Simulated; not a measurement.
# WAu (F-43m): a series of runs

Aim: see how the results for WAu move with the level of theory and the settings. Levels: r2SCAN0, r2SCANh. Tasks: single point.

Program: an electronic-structure code. These are calculated values, not measurements. Logs are shortened: lines on timing, memory, paths and dates and some standing lists are left out, and cuts for length are marked.

## Step 1: Starting point

The structure is cubic, space group F-43m (No. 216). Conventional cell: a = 5.496 Å, b = 5.496 Å, c = 5.496 Å, α = 90.00°, β = 90.00°, γ = 90.00°. W (site symmetry -43m) has 4 Au at 2.38 Å as nearest neighbours. Au (site symmetry -43m) has 4 W at 2.38 Å as nearest neighbours.

The cell was built by a generator and needn't be a form met in nature.

## Step 2: Single point, r2SCAN0

input

```
crystal:
  lattice:
    - [0.0, 2.74797926, 2.74797926]
    - [2.74797926, 0.0, 2.74797926]
    - [2.74797926, 2.74797926, 0.0]
  atoms:
    - { symbol: W, position: [0.0, 0.0, 0.0] }
    - { symbol: Au, position: [0.75, 0.75, 0.75] }
hamiltonian:
  xc: r2scan0
  pseudopotentials: { kind: paw }
kpoints:
  mp_grid: { grid: [4, 4, 4] }
scf:
  occupations: { method: fermi_dirac, width: 0.05 }
output:
  forces: true
  stress: true
  eigenvalues: true
  write_density: true
  write_potential: true
  elf: true
  volumetric_format: npy
```

Potentials or basis: built-in PAW.

The log of the run:

```text
Warning: output.stress: scf.convergence.dr2_threshold = 1e-7 eV (the SCF's general default) is looser than the 2e-10 eV advised for a printed stress (1e-10 eV for each atom of the cell: 2). What an SCF threshold leaves in a stress goes as its square root, and in the free energy as the threshold itself, and one threshold admits the most on a small cell: of the crystals measured, under no hybrid functional and no lock of the moments, on runs that ended without the residual-converged pass, on stresses that held no estimate of that error, the worst erred by over 100 MPa in a component at 1e-7 eV an atom and by under 5 at 1e-10. Set scf.convergence.dr2_threshold to 2e-10 eV or tighter. The threshold is an SCF's pass mark: one that does not reach it within its budget of iterations ends unconverged, or closes short of it on a stop that the run arms, and scf.convergence.dr2_threshold's page says what that costs each kind of run
Warning: output.stress: scf.exx.energy_threshold = 1e-6 eV is looser than the 2e-8 eV advised for a stress under a hybrid functional (1e-8 eV for each atom of the cell: 2). Every SCF of the exchange loop can meet its threshold on dr2 while the loop round them stops early: no threshold on dr2 bounds what that leaves in the stress. Set scf.exx.energy_threshold to 2e-8 eV or tighter. The threshold is the loop's pass mark: a loop that does not reach it within its budget of cycles ends unconverged, and scf.exx.energy_threshold's page has the law
GPUs: using 1 of 1 available (devices: 1).
Engine: dft, x86_64-unknown-linux-gnu
Pseudopotentials: kind: paw
Pseudopotential: W, paw, valence charge 14, recommended cutoff 500 eV (meta_gga), W.paw
Pseudopotential: Au, paw, valence charge 19, recommended cutoff 500 eV (meta_gga), Au.paw
Functional definition: r2SCAN0
  parameter a = 0.25
  parameter k0 = 0.174
  parameter k1 = 0.065
  parameter a1 = 4.9479
  exchange = (1 - a)*r2scan_x(k0 = k0, k1 = k1, a1 = a1) + a*exact_x
  correlation = r2scan_c
device memory: the entry about to start is reckoned to put 1.0 GiB on a device that reports 65.2 GiB free (of which the cap on the GPU budget leaves the run 18.0 GiB)
GPU FFT provider: cuFFT
GPU libraries: cuBLAS 13.8.2, cuFFT 12.4.0, cuSOLVER 12.3.4
Crystal: 2 atoms, lattice volume = 41.502 Å³
Basis set: ecut = 500 eV, 1067 PW (Γ), exchange–correlation on 120×120×120 points (64 copies of the dense FFT grid, shifted against one another)
Bands: 21, of which v1, the nominal top of the filled ones, is band 17 counted from 1 (16 counted from 0)
Symmetry: 24 space group operations
Space group: F-43m (ITA 216), of the structure as read, at distance tolerance 3.5e-5 Å
k-points: 8 of 64 (time reversal used)
Non-local potential: W, projectors of the file, l = 0: 3, l = 1: 2, l = 2: 2, l = 3: 1
Non-local potential: Au, projectors of the file, l = 0: 3, l = 1: 2, l = 2: 2, l = 3: 1
PAW form: soft (Blöchl's): semilocal exchange-correlation on the pseudo side does not see the compensation charge
PAW frozen core: W, regenerated for the run's functional, and the local potential with it (the file was generated under x = pbe(κ = 0.804, μ = 0.2195149727645171), c = pbe(β = 0.06672455060314922))
PAW frozen core: Au, regenerated for the run's functional, and the local potential with it (the file was generated under x = pbe(κ = 0.804, μ = 0.2195149727645171), c = pbe(β = 0.06672455060314922))
PAW one-centre angular grid: W, 590 points (default); XC on 160 Gauss nodes
PAW one-centre angular grid: Au, 590 points (default); XC on 160 Gauss nodes
Initial density: superposition of atomic densities (neutral atoms: chi_scale 0, normalization atom), corrected by the library's trained network
Initial wavefunctions: pseudopotential atomic-orbital guess
GPU buffer pool allocated for 27000 grid points (all kernels)
GPU transforms: local potential and band sums: pruned to the plane-wave sphere, on 30×30×30
Functional: x = r2scan, c = r2scan; τ floored in thin density (d = 2e-4 eV/Å³), warm-up for x = 0.75 r2scan + 0.25 exact, c = r2scan; τ floored in thin density (d = 2e-4 eV/Å³)
SCF iter   1: F=—  HF=-23556.093186 eV  |F-HF|=—  |Δ(HF+E_count)|=         —  Δρ=8.41e-3  dr2=3.12e-2  dr2_τ=8.61e-2  ethr=1.77e-3  ⟨swp⟩=7.6  Hψ=677  notcnv=0
preconditioner: auto → Kerker (q_TF=auto, 2.626 Å⁻¹)  [metal: Δε(μ)=0.078 eV  Ē_g=8.492 eV  σ=0.050 eV  W_gap=0.34  n_scr=14 (ndim 8)  ℏωp=23.8 eV  f_vac=0.000  D(μ)=7.15/eV (n_scr^D=112)]
SCF iter   2: F=—  HF=-23556.129589 eV  |F-HF|=—  |Δ(HF+E_count)|=   3.64e-2  Δρ=4.46e-3  dr2=8.31e-3  dr2_τ=7.70e-4  ethr=9.46e-5  ⟨swp⟩=4.1  Hψ=399  notcnv=0  defer=1
preconditioner: auto → none  [insulator: Δε(μ)=0.482 eV  Ē_g=8.616 eV  σ=0.050 eV  W_gap=0.50  n_scr=14 (ndim 8)  ℏωp=23.8 eV  f_vac=0.000  D(μ)=7.63/eV (n_scr^D=136)]
SCF iter   3: F=—  HF=-23556.133503 eV  |F-HF|=—  |Δ(HF+E_count)|=   3.91e-3  Δρ=4.86e-3  dr2=1.45e-2  dr2_τ=1.78e-3  ethr=2.52e-5  ⟨swp⟩=3.8  Hψ=447  notcnv=0  defer=1
iter 4 solved again at ethr=4.22e-7 eV; its pass at ethr=2.52e-5 eV (dr2=1.39e-4 eV) is discarded
SCF iter   4: F=—  HF=-23556.130759 eV  |F-HF|=—  |Δ(HF+E_count)|=   2.74e-3  Δρ=7.18e-4  dr2=1.40e-4  dr2_τ=3.88e-5  ethr=4.22e-7  ⟨swp⟩=2.5  Hψ=706  notcnv=0
SCF iter   5: F=—  HF=-23556.130837 eV  |F-HF|=—  |Δ(HF+E_count)|=   7.73e-5  Δρ=3.68e-4  dr2=2.74e-5  dr2_τ=3.97e-6  ethr=4.22e-7  ⟨swp⟩=3.2  Hψ=362  notcnv=0
SCF iter   6: F=—  HF=-23556.130852 eV  |F-HF|=—  |Δ(HF+E_count)|=   1.58e-5  Δρ=9.10e-5  dr2=1.79e-6  dr2_τ=1.16e-7  ethr=8.31e-8  ⟨swp⟩=3.0  Hψ=335  notcnv=0
SCF iter   7: F=—  HF=-23556.130854 eV  |F-HF|=—  |Δ(HF+E_count)|=   1.57e-6  Δρ=1.90e-5  dr2=2.08e-7  dr2_τ=1.21e-8  ethr=5.43e-9  ⟨swp⟩=3.0  Hψ=370  notcnv=0
SCF iter   8: F=—  HF=-23556.130854 eV  |F-HF|=—  |Δ(HF+E_count)|=   1.97e-8  Δρ=2.79e-6  dr2=2.65e-9  dr2_τ=1.94e-10  ethr=6.30e-10  ⟨swp⟩=3.2  Hψ=345  notcnv=0
SCF iter   9: F=-23556.130854 eV  HF=-23556.130854 eV  |F-HF|=6.55e-11  |Δ(HF+E_count)|=   3.03e-9  Δρ=8.65e-7  dr2=2.85e-10  dr2_τ=2.97e-11  ethr=8.03e-12  ⟨swp⟩=3.4  Hψ=394  notcnv=0
SCF 1 converged in 9 iterations: F = -23556.130854 eV  dr2 = 2.85e-10
[... 49 lines left out ...]
hybrid outer 3: dexx = +6.710e-4 eV, tail = 4.99e-2 eV, Δε = 1.02e-1 eV (about 3.52e-2 eV left of the loop's levels)
GPU FFT provider: cuFFT
GPU libraries: cuBLAS 13.8.2, cuFFT 12.4.0, cuSOLVER 12.3.4
GPU buffer pool allocated for 27000 grid points (all kernels)
GPU transforms: local potential and band sums: pruned to the plane-wave sphere, on 30×30×30
Exchange kernel: α = 0.2500, full range, Wigner–Seitz truncation, v(0) = 6648.8370 eV·Å³, q-mesh 4×4×4, nearest image of the exchange supercell L = 15.54 Å, pair-density grid 18×18×18, without the augmentation charges, whose exchange is taken in its separable form by FFT convolution over the k-point mesh (sized by the pseudopotential files, 24×24×24 at the most), smooth part of the exact exchange by density-matrix convolution in up to 1.41 GiB of GPU memory as planned if the GPU has room (build and FFT work areas not counted)
Frozen-core exchange: fock
SCF iter   1: F=—  HF=-23548.286011 eV  |F-HF|=—  |Δ(HF+E_count)|=         —  Δρ=3.22e-4  dr2=4.19e-5  dr2_τ=1.99e-6  ethr=3.94e-6  ⟨swp⟩=2.5  Hψ=340  notcnv=0
preconditioner: auto → none  [insulator: Δε(μ)=0.488 eV  Ē_g=10.369 eV  σ=0.050 eV  W_gap=0.83  n_scr=14 (ndim 8)  ℏωp=23.8 eV  f_vac=0.000  D(μ)=2.09/eV (n_scr^D=14)]
SCF iter   2: F=—  HF=-23548.286012 eV  |F-HF|=—  |Δ(HF+E_count)|=   1.61e-6  Δρ=5.33e-5  dr2=2.69e-5  dr2_τ=1.59e-7  ethr=5.35e-8  ⟨swp⟩=3.0  Hψ=336  notcnv=0
SCF iter   3: F=—  HF=-23548.286172 eV  |F-HF|=—  |Δ(HF+E_count)|=   1.60e-4  Δρ=1.52e-4  dr2=7.92e-6  dr2_τ=4.61e-7  ethr=5.02e-9  ⟨swp⟩=3.8  Hψ=423  notcnv=0
SCF iter   4: F=—  HF=-23548.286173 eV  |F-HF|=—  |Δ(HF+E_count)|=   6.84e-7  Δρ=2.22e-5  dr2=5.54e-6  dr2_τ=2.10e-8  ethr=5.02e-9  ⟨swp⟩=3.0  Hψ=334  notcnv=0
SCF iter   5: F=—  HF=-23548.286194 eV  |F-HF|=—  |Δ(HF+E_count)|=   2.10e-5  Δρ=1.67e-4  dr2=3.69e-6  dr2_τ=5.41e-7  ethr=4.04e-10  ⟨swp⟩=4.5  Hψ=540  notcnv=0
SCF iter   6: F=—  HF=-23548.286195 eV  |F-HF|=—  |Δ(HF+E_count)|=   7.16e-7  Δρ=1.48e-5  dr2=7.63e-8  dr2_τ=2.72e-9  ethr=4.04e-10  ⟨swp⟩=4.0  Hψ=416  notcnv=0
SCF iter   7: F=—  HF=-23548.286195 eV  |F-HF|=—  |Δ(HF+E_count)|=   1.06e-9  Δρ=1.15e-6  dr2=4.03e-8  dr2_τ=6.61e-11  ethr=1.16e-10  ⟨swp⟩=3.0  Hψ=324  notcnv=0
Mixer restart at iter 7: flushing history
SCF iter   8: F=—  HF=-23548.286195 eV  |F-HF|=—  |Δ(HF+E_count)|=   1.04e-7  Δρ=7.02e-6  dr2=1.35e-8  dr2_τ=1.28e-9  ethr=1.57e-12 (applied; sched 1.00e-12)  ⟨swp⟩=5.0  Hψ=563  notcnv=0
SCF iter   9: F=—  HF=-23548.286195 eV  |F-HF|=—  |Δ(HF+E_count)|=   5.20e-9  Δρ=5.58e-6  dr2=1.98e-8  dr2_τ=2.51e-9  ethr=1.42e-12 (applied; sched 1.00e-12)  ⟨swp⟩=4.4  Hψ=508  notcnv=0
SCF iter  10: F=-23548.286195 eV  HF=-23548.286195 eV  |F-HF|=1.78e-10  |Δ(HF+E_count)|=   4.19e-9  Δρ=1.97e-6  dr2=7.00e-10  dr2_τ=1.03e-10  ethr=1.40e-12 (applied; sched 1.00e-12)  ⟨swp⟩=4.0  Hψ=501  notcnv=0
SCF 5 converged in 10 iterations: F = -23548.286195 eV  dr2 = 7.00e-10
  Residual-converged pass: ⟨swp⟩=1.4  Hψ=171  notcnv=0  max |occ|·‖R‖ = 2.4e-6 eV (tolerance 2.4e-6 eV)  dr2=7.00e-10  dr2_τ=1.03e-10  dr2_onsite=6.00e-11  max |Δocc| = 4.4e-16
hybrid outer 4: dexx = +1.760e-4 eV, tail = 8.99e-6 eV, Δε = 2.86e-2 eV (about 7.91e-3 eV left of the loop's levels)
GPU FFT provider: cuFFT
GPU libraries: cuBLAS 13.8.2, cuFFT 12.4.0, cuSOLVER 12.3.4
GPU buffer pool allocated for 27000 grid points (all kernels)
GPU transforms: local potential and band sums: pruned to the plane-wave sphere, on 30×30×30
Exchange kernel: α = 0.2500, full range, Wigner–Seitz truncation, v(0) = 6648.8370 eV·Å³, q-mesh 4×4×4, nearest image of the exchange supercell L = 15.54 Å, pair-density grid 18×18×18, without the augmentation charges, whose exchange is taken in its separable form by FFT convolution over the k-point mesh (sized by the pseudopotential files, 24×24×24 at the most), smooth part of the exact exchange by density-matrix convolution in up to 1.41 GiB of GPU memory as planned if the GPU has room (build and FFT work areas not counted)
Frozen-core exchange: fock
SCF iter   1: F=—  HF=-23548.286194 eV  |F-HF|=—  |Δ(HF+E_count)|=         —  Δρ=3.34e-6  dr2=1.34e-9  dr2_τ=1.40e-9  ethr=1.65e-9  ⟨swp⟩=4.4  Hψ=429  notcnv=0
preconditioner: auto → none  [insulator: Δε(μ)=0.494 eV  Ē_g=10.370 eV  σ=0.050 eV  W_gap=0.83  n_scr=14 (ndim 8)  ℏωp=23.8 eV  f_vac=0.000  D(μ)=2.09/eV (n_scr^D=14)]
SCF iter   2: F=-23548.286194 eV  HF=-23548.286194 eV  |F-HF|=1.06e-10  |Δ(HF+E_count)|=   2.10e-9  Δρ=1.51e-6  dr2=4.36e-10  dr2_τ=1.74e-10  ethr=3.48e-12  ⟨swp⟩=3.6  Hψ=412  notcnv=0  defer=1
SCF 6 converged in 2 iterations: F = -23548.286194 eV  dr2 = 4.36e-10
  Residual-converged pass: ⟨swp⟩=2.0  Hψ=271  notcnv=0  max |occ|·‖R‖ = 2.1e-6 eV (tolerance 2.4e-6 eV)  dr2=4.36e-10  dr2_τ=1.74e-10  dr2_onsite=3.38e-11  max |Δocc| = 4.4e-16
hybrid outer 5: dexx = +2.207e-9 eV, tail = 1.36e-9 eV, Δε = 8.66e-5 eV (about 1.80e-5 eV left of the loop's levels), ΔF = 1.85e-17 eV/Å (tail 5.83e-18)
hybrid SCF converged: 5 outer / 28 inner (+9 warm-up), last move |dexx| = 2.21e-9 eV, tail = 1.36e-9 eV
Stability not checked: this state was not tested for a lower state beside it, because the functional holds exact exchange (a hybrid, or Hartree-Fock), whose exchange loop this test does not read (fock_operator; see scf.lower_state_search)
Free energy (F): -23548.286194 eV
Frozen-core exchange: fock
Harris-Foulkes:  -23548.286194 eV  (|F-HF|=1.06e-10)
Internal energy: -23548.269185 eV  (E = F + TS)
E sigma→0 (E₀):  -23548.277690 eV
Entropy (-TS):   -0.017009 eV (-8.505 meV/atom)
Fermi energy:    16.218825 eV
--- Per-component energies (eV) ---
  E_band       = -595.523101
  E_kinetic    = 1059.661126
  E_local      = -3368.765996  (includes V_loc(G=0)·N_el)
  E_nonlocal   = 74.439079
  E_hartree    = 1377.148308
  E_xc         = -363.015305
  E_vxc        = -435.846171  (∫ρ·V_xc dr)
  E_exx        = -124.319678  (= α·E_x^exact, valence–valence)
  E_paw        = -18293.663393  (= ΣΔE_a)
  E_vpaw       = -455.548992  (= ΣTr[D̂ρ^β])
  E_aug_tail   = 0.000623  (compensation charges beyond the density's cutoff)
  E_vtau       = 24.879389  (kinetic-family band-sum trace: ∫τ·v_τ [+ j·A + Jᵃ·Aᵃ] dr)
  E_ewald      = -3904.385016
  E_core_change = -5.368933  (= ΣΔE_core)
  E_smearing   = -0.017009  (= −TS)
  E_closure    = 0.000000  (closes the sum)
  Σ components = -23548.286194   (vs F -23548.286194, Δ=0.00e0)
--- Forces (eV/Å), atoms counted from 1 ---
  atom   1  W      0.00000000     0.00000000    -0.00000000
  atom   2  Au     0.00000000    -0.00000000     0.00000000
  max |Σ_I F_I| component: 3.47e-16 eV/Å
--- Stress (GPa, compression-positive) ---
       26.092339       0.000000      -0.000000
       -0.000000      26.092339       0.000000
       -0.000000       0.000000      26.092339
  P = ⅓ Tr σ = 26.0923 GPa (260.923 kbar)
--- Band table (eV; the first three rows and the last of 8) ---
  k-point 0: bands = ["-98.1835", "-63.4621", "-47.8387", "-47.8387", "-47.8387", "-25.9507", "-25.9507", "-25.9507", "6.0236", "7.7392", "7.7392", "8.1473", "8.1473", "8.1473", "14.6763", "14.6763", "14.6763", "19.2552", "19.2552", "26.9798", "29.4779"]
  k-point 1: bands = ["-98.1837", "-63.4633", "-47.8402", "-47.8402", "-47.8349", "-25.9762", "-25.9475", "-25.9475", "7.0991", "7.6056", "7.6056", "8.1489", "8.3807", "8.3807", "13.6584", "15.0498", "15.0498", "18.9805", "18.9805", "24.3244", "26.9781"]
  k-point 2: bands = ["-98.1836", "-63.4650", "-47.8420", "-47.8420", "-47.8309", "-26.0055", "-25.9462", "-25.9462", "7.4588", "7.9771", "7.9771", "8.0373", "8.0373", "9.2908", "13.2920", "15.4983", "15.4983", "18.8992", "18.8992", "19.8759", "26.4394"]
  k-point 7: bands = ["-98.1837", "-63.4654", "-47.8465", "-47.8458", "-47.8221", "-26.0072", "-25.9628", "-25.9433", "7.1813", "7.2165", "7.9225", "8.5168", "8.6527", "10.6899", "13.6219", "14.4817", "18.1437", "19.2843", "19.5462", "19.7020", "20.4180"]
```

Run time: 15 s. Hardware: 1 × NVIDIA H100 80GB HBM3 with 2 threads of AMD EPYC 7R13 (Zen 3), shared host; peak memory 1.7 GiB.

Results:

| Property | Result |
| --- | --- |
| Free energy | -23548.2862 eV |
| Pressure | 26.1 GPa |
| Band gap on the k mesh | none (metal or under the smearing width) |

Caveat: the k mesh is coarse (spacing up to 0.50 Å⁻¹), so the values aren't converged, least of all with exact exchange; so large a pressure means that the cell lies far from this level's equilibrium, or that cutoff or potentials fall short; the PAW data sets come from PBE, with cores solved anew for the run's functional, which leaves a small shift of forces and pressure; the thresholds are loose for stress.

## Step 3: Single point, r2SCANh

Edit input of step 2 so:

```diff
@@ -9,3 +9,3 @@
 hamiltonian:
-  xc: r2scan0
+  xc: r2scanh
   pseudopotentials: { kind: paw }
@@ -19,5 +19 @@
   eigenvalues: true
-  write_density: true
-  write_potential: true
-  elf: true
-  volumetric_format: npy
```

Potentials or basis: built-in PAW.

The log of the run:

```text
Warning: output.stress: scf.convergence.dr2_threshold = 1e-7 eV (the SCF's general default) is looser than the 2e-10 eV advised for a printed stress (1e-10 eV for each atom of the cell: 2). What an SCF threshold leaves in a stress goes as its square root, and in the free energy as the threshold itself, and one threshold admits the most on a small cell: of the crystals measured, under no hybrid functional and no lock of the moments, on runs that ended without the residual-converged pass, on stresses that held no estimate of that error, the worst erred by over 100 MPa in a component at 1e-7 eV an atom and by under 5 at 1e-10. Set scf.convergence.dr2_threshold to 2e-10 eV or tighter. The threshold is an SCF's pass mark: one that does not reach it within its budget of iterations ends unconverged, or closes short of it on a stop that the run arms, and scf.convergence.dr2_threshold's page says what that costs each kind of run
Warning: output.stress: scf.exx.energy_threshold = 1e-6 eV is looser than the 2e-8 eV advised for a stress under a hybrid functional (1e-8 eV for each atom of the cell: 2). Every SCF of the exchange loop can meet its threshold on dr2 while the loop round them stops early: no threshold on dr2 bounds what that leaves in the stress. Set scf.exx.energy_threshold to 2e-8 eV or tighter. The threshold is the loop's pass mark: a loop that does not reach it within its budget of cycles ends unconverged, and scf.exx.energy_threshold's page has the law
[... 217 lines left out ...]
  k-point 0: bands = ["-95.4160", "-61.0696", "-45.7633", "-45.7633", "-45.7633", "-24.2996", "-24.2996", "-24.2996", "6.9012", "8.6723", "8.6723", "9.0554", "9.0554", "9.0554", "15.1341", "15.1341", "15.1341", "18.8607", "18.8607", "26.5150", "28.9748"]
  k-point 1: bands = ["-95.4160", "-61.0711", "-45.7646", "-45.7646", "-45.7598", "-24.3183", "-24.2960", "-24.2960", "7.9350", "8.5384", "8.5384", "9.0235", "9.2798", "9.2798", "14.1441", "15.4490", "15.4490", "18.6274", "18.6274", "23.7573", "26.5316"]
  k-point 2: bands = ["-95.4160", "-61.0727", "-45.7660", "-45.7660", "-45.7562", "-24.3383", "-24.2933", "-24.2933", "8.3546", "8.8845", "8.8845", "8.9527", "8.9527", "9.9995", "13.7544", "15.8709", "15.8709", "18.5261", "18.5261", "19.4349", "26.0078"]
  k-point 7: bands = ["-95.4161", "-61.0735", "-45.7704", "-45.7693", "-45.7479", "-24.3419", "-24.3036", "-24.2879", "8.1204", "8.1564", "8.8121", "9.4071", "9.5375", "11.3132", "14.1363", "14.8362", "17.8731", "18.8941", "19.2835", "19.2869", "19.9420"]
```

Wall time 25 s (1 × NVIDIA H100 80GB HBM3 with 2 threads of AMD EPYC 7R13 (Zen 3), shared host); peak memory 1.7 GiB.

Results:

```yaml
Free_energy: -23552.9708 eV
Pressure: 28.2 GPa
Band_gap_on_the_k_mesh: none (metal or under the smearing width)
```

Caveat: the k mesh is coarse (spacing up to 0.50 Å⁻¹), so the values aren't converged, least of all with exact exchange; the pressure on the cell as given is tens of GPa; the PAW data sets come from PBE, with cores solved anew for the run's functional, which leaves a small shift of forces and pressure; the thresholds are loose for stress. Spin-orbit coupling is left out, which matters for the levels of Au, W.
